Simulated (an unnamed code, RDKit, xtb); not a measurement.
# C4H11FNSi+: ranking a sample of isomers, part 2 of 2

Which of a sample of isomers of C4H11FNSi+ (charge +1) is the most stable in the gas at 298.15 K, and what are its properties? The sample is small against all isomers, and the most stable one of this formula need not be in it.

xtb, the unnamed code and PySCF; isolated molecules. Earlier steps stand in the parts before.

### Step 10. c644a at MP2/def2-TZVPP

The input, input.yaml:

```yaml
crystal:
  periodic: [false, false, false]
  atoms:
    - {symbol: C, position_ang: [1.489156, -0.631581, 0.167174]}
    - {symbol: C, position_ang: [0.356831, -1.646245, 0.055243]}
    - {symbol: C, position_ang: [-0.497211, -0.629209, 2.317581]}
    - {symbol: C, position_ang: [-0.725117, 0.688029, 1.585794]}
    - {symbol: F, position_ang: [0.143802, 1.579421, -0.977149]}
    - {symbol: N, position_ang: [-0.412014, -1.823105, 1.370355]}
    - {symbol: Si, position_ang: [0.742989, 1.084749, 0.448205]}
    - {symbol: H, position_ang: [1.689563, 2.083788, 0.983393]}
    - {symbol: H, position_ang: [2.043607, -0.642363, -0.785579]}
    - {symbol: H, position_ang: [2.218430, -0.918462, 0.943725]}
    - {symbol: H, position_ang: [-0.384997, -1.323989, -0.689374]}
    - {symbol: H, position_ang: [0.695523, -2.653403, -0.226604]}
    - {symbol: H, position_ang: [-1.365495, -2.128512, 1.137645]}
    - {symbol: H, position_ang: [-0.000037, -2.606188, 1.892843]}
    - {symbol: H, position_ang: [-1.300446, -0.875171, 3.027577]}
    - {symbol: H, position_ang: [0.447677, -0.622648, 2.879299]}
    - {symbol: H, position_ang: [-0.869914, 1.473218, 2.344848]}
    - {symbol: H, position_ang: [-1.660666, 0.662857, 1.000238]}
basis:
  gaussian:
    orbitals: def2-TZVPP
total_charge: 1
correlation:
  method: mp2
  frozen_orbitals: {Si: 5, F: 1, H: 0, "N": 1, C: 1}
```

Launch:

```sh
$ dft run input.yaml --threads 4 --pin off --max-ram 7830MiB --events-out events.jsonl --progress --plain --runs-dir runs
```

The log of the run:

```text
Warning: RAYON_NUM_THREADS=4 ignored (pool sized by the plan → 4); use --threads N
Functional definition: HF
  name "HF"
  exchange = exact_x
  correlation = 0
2240 factors; integrals over basis functions are off by at most 1.1e-3 eV
mean field evaluation 1: about -16337.3254 eV, gradient 6.0e1 eV
mean field evaluation 2: about -16337.6656 eV, gradient 6.0e1 eV
mean field evaluation 4: about -16345.5849 eV, gradient 5.2e0 eV
mean field evaluation 8: about -16345.6915 eV, gradient 3.5e-1 eV
mean field -16345.69189762 eV, -600.6930977295 hartree, gradient 6.7e-6 eV, S^2 0.000000; 0 other end points of the search recorded, 0 dependent functions left out
11 core orbitals not correlated: weight in the atoms' cores, before any rotation towards them, 1.000 or more for the frozen orbitals, at most 0.000 for the correlated occupied ones
reference -16345.69189762 eV, -600.6930977295 hartree; 21, 21 occupied and 350, 350 virtual orbitals, 2240 factors
second order -34.22756616 eV of doubles, -0.00000000 eV of singles
Total energy: -16379.91946378 eV, -601.9509375858 hartree
```

It took 6.3 s on 4 threads of Intel Xeon 6975P-C (Granite Rapids), shared host; peak memory 1.7 GiB.

### Step 11. c856a at CCSD(T)/def2-SVP

The input, input.yaml:

```yaml
crystal:
  periodic: [false, false, false]
  atoms:
    - {symbol: C, position_ang: [0.015199, -1.412640, 2.421647]}
    - {symbol: C, position_ang: [-0.004838, -0.239861, 1.467370]}
    - {symbol: C, position_ang: [-0.102227, -0.641284, -0.007425]}
    - {symbol: C, position_ang: [1.164043, 0.751611, 1.615021]}
    - {symbol: F, position_ang: [-1.175394, 0.515924, 1.688413]}
    - {symbol: N, position_ang: [-0.187308, 0.657771, -0.772395]}
    - {symbol: Si, position_ang: [0.996336, 1.889946, 0.128806]}
    - {symbol: H, position_ang: [0.903245, -2.039338, 2.252489]}
    - {symbol: H, position_ang: [0.038366, -1.046346, 3.457503]}
    - {symbol: H, position_ang: [-0.886457, -2.028621, 2.290807]}
    - {symbol: H, position_ang: [0.796383, -1.181963, -0.335574]}
    - {symbol: H, position_ang: [-0.991839, -1.251743, -0.212077]}
    - {symbol: H, position_ang: [0.001029, 0.528991, -1.772998]}
    - {symbol: H, position_ang: [-1.149685, 1.012476, -0.697311]}
    - {symbol: H, position_ang: [2.158468, 2.004826, -0.777692]}
    - {symbol: H, position_ang: [0.207098, 3.129863, 0.261597]}
    - {symbol: H, position_ang: [1.084617, 1.280383, 2.575998]}
    - {symbol: H, position_ang: [2.129814, 0.222881, 1.597322]}
basis:
  gaussian:
    orbitals: def2-SVP
total_charge: 1
correlation:
  method: ccsd_t
  frozen_orbitals: {Si: 5, F: 1, H: 0, "N": 1, C: 1}
```

Launch:

```sh
$ dft run input.yaml --threads 4 --pin off --max-ram 7830MiB --events-out events.jsonl --progress --plain --runs-dir runs
```

The log of the run, shortened:

```text
Warning: RAYON_NUM_THREADS=4 ignored (pool sized by the plan → 4); use --threads N
[... 2 set-up lines as earlier in the session ...]
[...]
1594 factors; integrals over basis functions are off by at most 1.2e-3 eV
[...]
mean field -16331.90936581 eV, -600.1865990277 hartree, gradient 3.0e-6 eV, S^2 0.000000; 0 other end points of the search recorded, 0 dependent functions left out
11 core orbitals not correlated: weight in the atoms' cores, before any rotation towards them, 1.000 or more for the frozen orbitals, at most 0.000 for the correlated occupied ones
reference -16331.90936581 eV, -600.1865990277 hartree; 21, 21 occupied and 125, 125 virtual orbitals, 1594 factors
second order -27.43105381 eV of doubles, -0.00000000 eV of singles
cycle   1  -28.60538764 eV  change    -1.2e0 eV  update   1.1e-1
[...]
cycle   9  -29.47087296 eV  change    4.2e-6 eV  update   1.8e-5
perturbative correction -0.84490345 eV, -0.0310496289 hartree
Total energy: -16362.22514222 eV, -601.3006832619 hartree
```

It took 12 s on 4 threads of Intel Xeon 6975P-C (Granite Rapids), shared host; peak memory 1.8 GiB.

### Step 12. Putting it together

Energies in kcal/mol from c644a; G adds the thermal terms to the CCSD(T)/def2-SVP + MP2/def2-TZVPP - MP2/def2-SVP energy. The columns left of the relaxed level are at the tight-binding geometries.

```
label                    SMILES     spin  GFN2-xTB  HF/STO-3G  r2SCAN-D4/def2-SVP  B3LYP-D3(BJ)/def2-SVP  HF/def2-SVP  MP2/def2-SVP  CCSD(T)/def2-SVP + MP2/def2-TZVPP - MP2/def2-SVP     G  share at equilibrium     T1
c644a        F[SiH]1CC[NH2+]CC1  singlet       0.0        0.0                 0.0                    0.0          0.0           0.0                                               0.0   0.0               100.0 %  0.010
c856a  C[C@]1(F)C[NH2+][SiH2]C1  singlet      11.9       -6.8                22.1                   23.1         23.3          23.5                                              26.9  23.7               < 0.1 %  0.010
c910a      CC/[N+]([SiH3])=C/CF  singlet      22.0       41.5                55.9                   51.5         50.0          57.2                                              59.1  51.9               < 0.1 %  0.012
```

Lowest found: c644a, `F[SiH]1CC[NH2+]CC1`, a singlet. Some bond lengths: C1–C2 1.525 Å, C3–C4 1.524 Å, C2–N6 1.534 Å, C3–N6 1.526 Å, C1–Si7 1.892 Å, C4–Si7 1.899 Å, F5–Si7 1.623 Å, Si7–H8 1.477 Å, C1–H9 1.102 Å, C1–H10 1.103 Å, C2–H11 1.099 Å, C2–H12 1.099 Å, N6–H13 1.028 Å, N6–H14 1.028 Å, C3–H15 1.100 Å, C3–H16 1.099 Å. Some angles: C1–C2–N6 112.7°, C2–C1–Si7 108.8°, C3–C4–Si7 110.6°, C4–C3–N6 112.7°, C2–N6–C3 118.0°, C1–Si7–C4 101.8°, C1–Si7–F5 106.9°, C4–Si7–F5 107.7°, C1–C2–H11 110.8°, C1–C2–H12 113.6°.

```xyz
18

C     1.4892   -0.6316    0.1672
C     0.3568   -1.6462    0.0552
C    -0.4972   -0.6292    2.3176
C    -0.7251    0.6880    1.5858
F     0.1438    1.5794   -0.9771
N    -0.4120   -1.8231    1.3704
Si    0.7430    1.0847    0.4482
H     1.6896    2.0838    0.9834
H     2.0436   -0.6424   -0.7856
H     2.2184   -0.9185    0.9437
H    -0.3850   -1.3240   -0.6894
H     0.6955   -2.6534   -0.2266
H    -1.3655   -2.1285    1.1376
H     0.0000   -2.6062    1.8928
H    -1.3004   -0.8752    3.0276
H     0.4477   -0.6226    2.8793
H    -0.8699    1.4732    2.3448
H    -1.6607    0.6629    1.0002
```

### Step 13. Summary of results

This closing draws on all 2 parts.

| quantity | value |
| --- | --- |
| lowest structure found | F[SiH]1CC[NH2+]CC1, singlet |
| next finalist | C[C@]1(F)C[NH2+][SiH2]C1, singlet, 23.7 kcal/mol higher in G |
| share at equilibrium, among the finalists | 100.0 % |
| funnel | 12 starts, 10 minima at GFN2-xTB, 6 screening runs, 3 relaxed, 3 ranked |

**Reading.** The search ends on `F[SiH]1CC[NH2+]CC1`. The margin of 23.7 kcal/mol over the next finalist is beyond the usual error of the last level; it says nothing of structures that weren't ranked. GFN2-xTB, r2SCAN-D4/def2-SVP, B3LYP-D3(BJ)/def2-SVP, HF/def2-SVP and MP2/def2-SVP already put its bonding pattern lowest among the structures in one piece; HF/STO-3G favours the singlet C[C@]1(F)C[NH2+][SiH2]C1. The search is not exhaustive (a finite list of starts, one conformer a finalist), so a lower isomer can't be ruled out. Only 6 drawn patterns were tried, so whole families of isomers are missing, and the result ranks this sample alone.
